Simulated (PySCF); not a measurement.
**[Gd(H2O)9]3+: forces at shaken geometries**

How stiff is [Gd(H2O)9]3+? Its atoms are displaced at random by several amounts. The structure is generated, not taken from experiment.

Program: PySCF 2.14.0. Level of theory: PBE, Gd lcecp-1-SVP with ECP53, O def2-SVP, H def2-SVP; scalar-relativistic core potentials, no spin–orbit coupling. These are calculated values, not measurements.

1 further run of the same task is left out (for a known fault of the program).

## (1) The starting structure

28 atoms, charge 3, spin multiplicity 1.

Bond lengths: Gd1–O2 2.539 Å, Gd1–O5 2.539 Å, Gd1–O8 2.539 Å, Gd1–O11 2.539 Å, Gd1–O14 2.539 Å, Gd1–O17 2.539 Å, Gd1–O20 2.466 Å, Gd1–O23 2.466 Å, Gd1–O26 2.466 Å, O2–H3 0.980 Å, O2–H4 0.981 Å, O5–H6 0.980 Å, O5–H7 0.981 Å, O8–H9 0.980 Å, O8–H10 0.981 Å, O11–H12 0.981 Å, O11–H13 0.980 Å, O14–H15 0.981 Å and more. Angles: O2–Gd1–O5 74.0°, O2–Gd1–O8 74.0°, O2–Gd1–O11 91.9°, O2–Gd1–O14 139.3°, O2–Gd1–O17 139.3°, O2–Gd1–O20 69.7°, O2–Gd1–O23 134.0°, O2–Gd1–O26 69.7°, O5–Gd1–O8 74.0°, O5–Gd1–O11 139.3°, O5–Gd1–O14 91.9°, O5–Gd1–O17 139.3°, O5–Gd1–O20 69.7°, O5–Gd1–O23 69.7°, O5–Gd1–O26 134.0°, O8–Gd1–O11 139.3°, O8–Gd1–O14 139.3°, O8–Gd1–O17 91.9° and more.

As a file:

```
Gd    0.0000    0.0000    0.0000
O     1.7650    0.0000    1.8246
H     1.7221    0.0000    2.8035
H     2.7276    0.0000    1.6370
O    -0.8825    1.5285    1.8246
H    -0.8610    1.4913    2.8035
H    -1.3638    2.3621    1.6370
O    -0.8825   -1.5285    1.8246
H    -0.8610   -1.4914    2.8035
H    -1.3638   -2.3622    1.6370
O     1.7650    0.0000   -1.8246
H     2.7276    0.0000   -1.6370
H     1.7221    0.0000   -2.8035
O    -0.8825    1.5285   -1.8246
H    -1.3638    2.3621   -1.6370
H    -0.8610    1.4913   -2.8035
O    -0.8825   -1.5285   -1.8246
H    -1.3638   -2.3622   -1.6370
H    -0.8610   -1.4914   -2.8035
O     1.2327    2.1352    0.0000
H     1.5284    2.6474    0.7808
H     1.5284    2.6474   -0.7808
O    -2.4655    0.0000    0.0000
H    -3.0569    0.0000    0.7808
H    -3.0569    0.0000   -0.7808
O     1.2328   -2.1352    0.0000
H     1.5285   -2.6473    0.7808
H     1.5285   -2.6473   -0.7808
```

Formal oxidation states: Gd +3. Each metal's 7 4f electrons lie in its core potential, so multiplicities, spins and levels count the valence alone. An earlier session relaxed this geometry at PBE, Gd lcecp-1-SVP with ECP53, O def2-SVP, H def2-SVP (singlet, point group D3h). Its vibrations showed it to be a saddle point, relaxed within its symmetry.

Its energy there is -721.822002 Eh.

## (2) Atoms moved at random, σ = 0.06 Å

The input, run.py (the lines that set the calculation):

```python
mol = gto.M(atom='''
Gd    -0.09296    -0.05855    -0.01484
O      1.81045     0.06386     1.76819
H      1.68224     0.06115     2.82359
H      2.60663    -0.05508     1.60282
O     -0.81519     1.61349     1.92954
H     -0.84715     1.57582     2.84116
H     -1.40891     2.36998     1.65399
O     -0.75945    -1.54812     1.83825
H     -0.84833    -1.46428     2.83688
H     -1.31875    -2.45732     1.62957
O      1.72046    -0.04213    -1.85850
H      2.64015    -0.00782    -1.60701
H      1.79648     0.11127    -2.85930
O     -0.90045     1.49113    -1.86048
H     -1.27001     2.30719    -1.58957
H     -0.82385     1.48649    -2.79603
O     -0.92634    -1.47110    -1.83723
H     -1.32689    -2.40774    -1.65940
H     -0.86300    -1.49674    -2.88544
O      1.18766     2.14037     0.00219
H      1.51736     2.64821     0.74407
H      1.54490     2.72001    -0.71732
O     -2.45999    -0.00973    -0.07446
H     -2.98973     0.06222     0.83707
H     -3.14101     0.01310    -0.73782
O      1.20538    -2.15914     0.01148
H      1.54597    -2.62819     0.79591
H      1.53433    -2.85834    -0.81732''',
    basis={'Gd': 'lcecp-1-SVP', 'O': 'def2-SVP', 'H': 'def2-SVP'},
    ecp={'Gd': 'lcecp-1-SVP'},
    charge=3, spin=0)
mf = dft.RKS(mol, xc='PBE')
mf.grids.atom_grid = (50, 194)  # f atoms: unpruned, at least (60, 302)
mf = mf.density_fit()  # fitting sets: Gd AutoAux, O def2-universal-JKFIT, H def2-universal-JKFIT
mf.conv_tol = 1e-08; mf.max_cycle = 55
mf.kernel(dm0)  # dm0: the density of the relaxed state
```

The run is started by

```console
$ OMP_NUM_THREADS=4 python run.py
```

Standard output:

```text
init E= -721.454273737914
  HOMO = -0.698773510813509  LUMO = -0.493539671956825  gap/eV = 5.58470
cycle= 1 E= -721.71344364465  delta_E= -0.259  |g|= 0.279  |ddm|= 0.756
  HOMO = -0.621543526691163  LUMO = -0.425728117453872  gap/eV = 5.32841
cycle= 2 E= -721.684668979577  delta_E= 0.0288  |g|= 0.486  |ddm|= 0.561
  HOMO = -0.658000094004902  LUMO = -0.434719988968769  gap/eV = 6.07576
cycle= 3 E= -721.728550832923  delta_E= -0.0439  |g|= 0.0678  |ddm|= 0.359
  HOMO = -0.657142234389225  LUMO = -0.435725241603176  gap/eV = 6.02506
cycle= 4 E= -721.72939040624  delta_E= -0.00084  |g|= 0.0143  |ddm|= 0.0546
  HOMO = -0.656854930073746  LUMO = -0.435761502236397  gap/eV = 6.01626
cycle= 5 E= -721.729425324675  delta_E= -3.49e-05  |g|= 0.00469  |ddm|= 0.012
  HOMO = -0.657028448971289  LUMO = -0.435836850168904  gap/eV = 6.01893
cycle= 6 E= -721.729429413208  delta_E= -4.09e-06  |g|= 0.000819  |ddm|= 0.0036
  HOMO = -0.657061973633438  LUMO = -0.435848598627944  gap/eV = 6.01952
cycle= 7 E= -721.729429512404  delta_E= -9.92e-08  |g|= 0.000406  |ddm|= 0.000792
  HOMO = -0.657049764957714  LUMO = -0.435851279528177  gap/eV = 6.01912
cycle= 8 E= -721.729429543141  delta_E= -3.07e-08  |g|= 5.41e-05  |ddm|= 0.00031
  HOMO = -0.657051679458674  LUMO = -0.435850627992065  gap/eV = 6.01919
cycle= 9 E= -721.729429543729  delta_E= -5.88e-10  |g|= 1.62e-05  |ddm|= 5.99e-05
  HOMO = -0.657050889294927  LUMO = -0.435851063754113  gap/eV = 6.01915
Extra cycle  E= -721.729429543627  delta_E= 1.02e-10  |g|= 2.85e-05  |ddm|= 3.21e-05
converged SCF energy = -721.729429543627
```

Run time: 49 s. Hardware: 4 threads of AMD EPYC (Zen 3), shared host.

Result: E = -721.729430 Eh (+2.519 eV from the relaxed state), HOMO -17.88 eV, LUMO -11.86 eV, Mulliken charge on Gd1 +0.50 e, largest force component 13.896 eV/Å. 

```
atom       Fx      Fy  Fz (eV/Å)
 Gd1    1.305   0.610     -0.194
  O2  -13.896   1.800      5.464
  H3    0.749   0.008     -3.137
  H4   13.044  -1.896     -2.379
  O5   -0.544   0.409     -4.737
  H6   -0.211   0.001      3.977
  H7    0.621  -0.591      0.540
  O8   -2.127  -2.774      0.383
  H9    0.064  -0.129     -1.048
 H10    1.808   2.831      0.786
 O11   -1.004   0.234     -1.802
 H12    1.333  -0.021      0.548
 H13   -0.366  -0.233      1.403
 O14    0.881  -2.266      1.853
 H15   -0.952   2.141      0.300
 H16    0.048   0.209     -2.116
 O17   -0.722  -2.308     -2.370
 H18    0.727   1.848     -0.286
 H19   -0.079   0.223      2.545
 O20    0.037   0.253     -1.340
 H21    0.160   0.186      1.464
 H22   -0.385  -0.610     -0.209
 O23   -0.695   0.230      4.070
 H24    1.244  -0.213     -2.397
 H25   -1.011   0.019     -1.275
 O26    1.197  -2.734     -3.414
 H27    0.034  -0.038      0.336
 H28   -1.259   2.812      3.035
```

## (3) Atoms moved at random, σ = 0.15 Å

The input, run.py (the lines that set the calculation):

```python
mol = gto.M(atom='''
Gd     0.00132     0.04932     0.21227
O      1.74963    -0.21630     1.79651
H      1.61552    -0.05588     2.72562
H      2.71261    -0.01010     1.55014
O     -0.91370     1.77756     1.84769
H     -0.62801     1.53678     2.87436
H     -1.54099     2.13915     1.65927
O     -0.82265    -1.59857     1.82378
H     -1.04127    -1.53680     2.73544
H     -1.19203    -2.31316     1.77543
O      1.72549     0.05378    -1.84021
H      2.89086     0.34120    -1.82183
H      1.75338     0.20726    -2.76336
O     -0.91458     1.88814    -1.91554
H     -1.32430     2.27016    -1.73574
H     -0.79122     1.75971    -2.78937
O     -0.87154    -1.67132    -1.92449
H     -1.29723    -2.27375    -1.51753
H     -0.93265    -1.62718    -2.78506
O      1.23770     2.04601    -0.04773
H      1.45033     2.81553     0.95765
H      1.88022     2.29700    -0.68588
O     -2.58221    -0.11911     0.02501
H     -3.21538    -0.32056     0.99095
H     -2.89693    -0.04024    -0.85256
O      1.18461    -2.17657    -0.34691
H      1.30326    -2.80506     0.92800
H      1.45980    -2.41698    -0.87593''',
    basis={'Gd': 'lcecp-1-SVP', 'O': 'def2-SVP', 'H': 'def2-SVP'},
    ecp={'Gd': 'lcecp-1-SVP'},
    charge=3, spin=0)
mf = dft.RKS(mol, xc='PBE')
mf.grids.atom_grid = (50, 194)  # f atoms: unpruned, at least (60, 302)
mf = mf.density_fit()  # fitting sets: Gd AutoAux, O def2-universal-JKFIT, H def2-universal-JKFIT
mf.conv_tol = 1e-08; mf.max_cycle = 55
mf.kernel(dm0)  # dm0: the density of the relaxed state
```

The run is started by

```console
$ OMP_NUM_THREADS=4 python run.py
```

Standard output:

```text
init E= -720.318542454088
  HOMO = -0.756982915076851  LUMO = -0.674634571315856  gap/eV = 2.24081
cycle= 1 E= -720.57713381164  delta_E= -0.259  |g|= 0.908  |ddm|= 2.03
  HOMO = -0.505399680873257  LUMO = -0.445261076481994  gap/eV = 1.63645
cycle= 2 E= -719.907937696564  delta_E= 0.669  |g|= 1.99  |ddm|= 2.09
  HOMO = -0.65727321401914  LUMO = -0.48763918077314  gap/eV = 4.61598
cycle= 3 E= -720.71772115439  delta_E= -0.81  |g|= 0.32  |ddm|=  1.6
  HOMO = -0.641295425818118  LUMO = -0.492452728862197  gap/eV = 4.05022
cycle= 4 E= -720.737868701446  delta_E= -0.0201  |g|= 0.144  |ddm|= 0.329
  HOMO = -0.647631333304415  LUMO = -0.498987213882646  gap/eV = 4.04481
cycle= 5 E= -720.741538307582  delta_E= -0.00367  |g|= 0.0393  |ddm|= 0.12
  HOMO = -0.646059448028538  LUMO = -0.497492180784175  gap/eV = 4.04272
cycle= 6 E= -720.741772514146  delta_E= -0.000234  |g|= 0.0206  |ddm|= 0.0391
  HOMO = -0.646327413435888  LUMO = -0.497560160831249  gap/eV = 4.04816
cycle= 7 E= -720.741854245781  delta_E= -8.17e-05  |g|= 0.00371  |ddm|= 0.0152
  HOMO = -0.646414058437035  LUMO = -0.497661371542033  gap/eV = 4.04777
cycle= 8 E= -720.741856615092  delta_E= -2.37e-06  |g|= 0.00162  |ddm|= 0.00337
  HOMO = -0.646488529959431  LUMO = -0.497726529363774  gap/eV = 4.04802
cycle= 9 E= -720.741857078376  delta_E= -4.63e-07  |g|= 0.000519  |ddm|= 0.00132
  HOMO = -0.64648997516187  LUMO = -0.497739952446175  gap/eV = 4.04769
cycle= 10 E= -720.741857128416  delta_E= -5e-08  |g|= 0.000176  |ddm|= 0.000481
  HOMO = -0.646492569862605  LUMO = -0.497738941715227  gap/eV = 4.04779
cycle= 11 E= -720.741857134057  delta_E= -5.64e-09  |g|= 3.26e-05  |ddm|= 0.000142
  HOMO = -0.646490881073216  LUMO = -0.497737468118157  gap/eV = 4.04779
Extra cycle  E= -720.741857133644  delta_E= 4.13e-10  |g|= 5.73e-05  |ddm|= 7.19e-05
converged SCF energy = -720.741857133644
```

Wall time 53 s (4 threads of AMD EPYC (Zen 3), shared host).

Read off: E = -720.741857 Eh (+29.392 eV from the relaxed state), HOMO -17.59 eV, LUMO -13.54 eV, Mulliken charge on Gd1 +0.54 e, largest force component 63.343 eV/Å. 

| atom | Fx | Fy | Fz (eV/Å) |
| --- | --- | --- | --- |
| Gd1 | -0.428 | -0.443 | -2.905 |
| O2 | 1.128 | 0.161 | -1.640 |
| H3 | 0.486 | 0.117 | 1.541 |
| H4 | -1.212 | -0.337 | 0.704 |
| O5 | 24.704 | -15.183 | 8.879 |
| H6 | -2.115 | 1.853 | -3.456 |
| H7 | -22.508 | 13.119 | -5.280 |
| O8 | 6.842 | 12.839 | 0.385 |
| H9 | 0.099 | 1.451 | 2.882 |
| H10 | -7.030 | -14.549 | -2.911 |
| O11 | 5.469 | 1.270 | 2.236 |
| H12 | -4.510 | -1.411 | 0.678 |
| H13 | -1.047 | 0.125 | -2.811 |
| O14 | 62.879 | -59.487 | -21.781 |
| H15 | -63.343 | 59.389 | 27.031 |
| H16 | 0.354 | -0.296 | -4.930 |
| O17 | 6.114 | 8.336 | 4.005 |
| H18 | -5.368 | -7.779 | 4.078 |
| H19 | -0.950 | -0.139 | -7.927 |
| O20 | -0.495 | 2.523 | 6.353 |
| H21 | -0.876 | -2.994 | -4.493 |
| H22 | 1.439 | 0.834 | -1.520 |
| O23 | 1.027 | -0.766 | 6.769 |
| H24 | 1.745 | 0.910 | -5.035 |
| H25 | -2.202 | -0.007 | -1.773 |
| O26 | -27.076 | 22.752 | 56.143 |
| H27 | 0.201 | 1.751 | -5.600 |
| H28 | 26.672 | -24.040 | -49.622 |

## (4) Atoms moved at random, σ = 0.15 Å

The input, run.py (the lines that set the calculation):

```python
mol = gto.M(atom='''
Gd    -0.00434    -0.21884    -0.05691
O      1.80997    -0.14855     1.79339
H      1.63206     0.15412     2.76401
H      2.82931     0.11558     1.63557
O     -0.95319     1.54928     1.93888
H     -1.07447     1.36723     2.62075
H     -1.21230     2.27375     1.29420
O     -0.73042    -1.31538     2.08799
H     -0.80744    -1.44261     2.80703
H     -1.71088    -2.43035     1.82356
O      1.73572    -0.17230    -1.95357
H      2.83608     0.25050    -1.77715
H      1.68958     0.20982    -2.88745
O     -0.96660     1.66070    -1.76754
H     -1.26898     2.26157    -1.51454
H     -0.72938     1.43411    -2.72610
O     -0.70119    -1.49408    -1.78288
H     -1.27893    -2.30953    -1.75265
H     -0.84065    -1.33774    -2.73392
O      1.21011     1.89658    -0.02714
H      1.42420     2.45153     0.76377
H      1.42297     2.55709    -0.68516
O     -2.40165     0.01650    -0.02580
H     -3.06867    -0.12749     0.75994
H     -2.93896    -0.12563    -0.81534
O      1.24244    -1.87434     0.14504
H      1.43141    -2.43303     0.73165
H      1.42418    -2.76850    -0.65962''',
    basis={'Gd': 'lcecp-1-SVP', 'O': 'def2-SVP', 'H': 'def2-SVP'},
    ecp={'Gd': 'lcecp-1-SVP'},
    charge=3, spin=0)
mf = dft.RKS(mol, xc='PBE')
mf.grids.atom_grid = (50, 194)  # f atoms: unpruned, at least (60, 302)
mf = mf.density_fit()  # fitting sets: Gd AutoAux, O def2-universal-JKFIT, H def2-universal-JKFIT
mf.conv_tol = 1e-08; mf.max_cycle = 55
mf.kernel(dm0)  # dm0: the density of the relaxed state
```

The run is started by

```console
$ OMP_NUM_THREADS=4 python run.py
```

Standard output:

```text
init E= -720.495914329681
  HOMO = -0.81907387582994  LUMO = -0.741883427614784  gap/eV = 2.10046
cycle= 1 E= -721.080122886702  delta_E= -0.584  |g|= 0.802  |ddm|= 1.83
  HOMO = -0.544962680686339  LUMO = -0.463418279009467  gap/eV = 2.21894
cycle= 2 E= -720.634952676769  delta_E= 0.445  |g|= 1.65  |ddm|= 1.86
  HOMO = -0.656624767332717  LUMO = -0.524687768321463  gap/eV = 3.59019
cycle= 3 E= -721.183901047967  delta_E= -0.549  |g|= 0.324  |ddm|= 1.38
  HOMO = -0.659058791197944  LUMO = -0.530186049770794  gap/eV = 3.50681
cycle= 4 E= -721.204943718952  delta_E= -0.021  |g|= 0.153  |ddm|= 0.318
  HOMO = -0.656018194931747  LUMO = -0.537200208047235  gap/eV = 3.23320
cycle= 5 E= -721.209439908336  delta_E= -0.0045  |g|= 0.0298  |ddm|= 0.118
  HOMO = -0.655192390308733  LUMO = -0.537137080130496  gap/eV = 3.21245
cycle= 6 E= -721.209560100112  delta_E= -0.00012  |g|= 0.0172  |ddm|= 0.031
  HOMO = -0.656386133278038  LUMO = -0.537187124106307  gap/eV = 3.24357
cycle= 7 E= -721.209617220534  delta_E= -5.71e-05  |g|= 0.00266  |ddm|= 0.0131
  HOMO = -0.656327301133073  LUMO = -0.537266653399723  gap/eV = 3.23981
cycle= 8 E= -721.209618591424  delta_E= -1.37e-06  |g|= 0.00108  |ddm|= 0.00262
  HOMO = -0.65637210752738  LUMO = -0.537293363820201  gap/eV = 3.24030
cycle= 9 E= -721.209618785709  delta_E= -1.94e-07  |g|= 0.000454  |ddm|= 0.000947
  HOMO = -0.656365382140937  LUMO = -0.537301078239153  gap/eV = 3.23990
cycle= 10 E= -721.209618825665  delta_E= -4e-08  |g|= 7.45e-05  |ddm|= 0.000394
  HOMO = -0.656368109224537  LUMO = -0.537302318878325  gap/eV = 3.23995
cycle= 11 E= -721.209618826794  delta_E= -1.13e-09  |g|= 3.14e-05  |ddm|= 8.89e-05
  HOMO = -0.656368571572078  LUMO = -0.537302162813823  gap/eV = 3.23996
Extra cycle  E= -721.209618826183  delta_E= 6.11e-10  |g|= 6.45e-05  |ddm|= 6.54e-05
converged SCF energy = -721.209618826183
```

Wall time 63 s (4 threads of AMD EPYC (Zen 3), shared host).

Result: E = -721.209619 Eh (+16.664 eV from the relaxed state), HOMO -17.86 eV, LUMO -14.62 eV, Mulliken charge on Gd1 +0.36 e, largest force component 35.665 eV/Å. 

```
atom       Fx       Fy  Fz (eV/Å)
 Gd1   -0.938    4.732      1.776
  O2    2.277    1.625      1.554
  H3    0.539   -0.601     -1.882
  H4   -2.833   -0.795      0.575
  O5    7.211    7.906    -35.665
  H6   -6.828   -7.108     32.598
  H7   -0.278   -0.760      2.740
  O8   -0.884    0.670    -30.693
  H9   -2.614   -4.693     29.623
 H10    3.282    3.660      0.834
 O11    4.621    2.639     -0.591
 H12   -4.406   -1.948     -0.337
 H13   -0.236   -0.698      0.868
 O14   15.423  -30.604    -12.227
 H15  -14.247   28.534     10.254
 H16   -1.131    1.863      1.720
 O17   -1.595   -1.960     -1.281
 H18    0.417    0.242      0.590
 H19    0.452    0.560     -0.658
 O20    0.197    0.485      1.345
 H21   -0.154   -0.688      0.283
 H22    0.064    0.511     -1.498
 O23   -1.434   -0.688      2.321
 H24    1.476    0.500     -1.660
 H25   -0.540    0.108     -0.609
 O26   -0.051   -0.286    -12.138
 H27    2.923   -7.158     10.021
 H28   -0.713    3.951      2.139
```

## (5) The displacements side by side

| σ (Å) | energy rise (eV) | harmonic estimate −½ F·u (eV) | largest force component (eV/Å) |
| --- | --- | --- | --- |
| 0.06 | 2.519 | 2.562 | 13.90 |
| 0.15 | 29.392 | 35.148 | 63.34 |
| 0.15 | 16.664 | 18.105 | 35.67 |

Every displacement raises the energy. For a harmonic well the rise equals −½ F·u; the two differ by at most 20 % here (a move with σ = 0.15 Å), from anharmonicity, the grid and the small forces left at the relaxed point. The bases are small and lack diffuse functions. Spin–orbit coupling is left out.
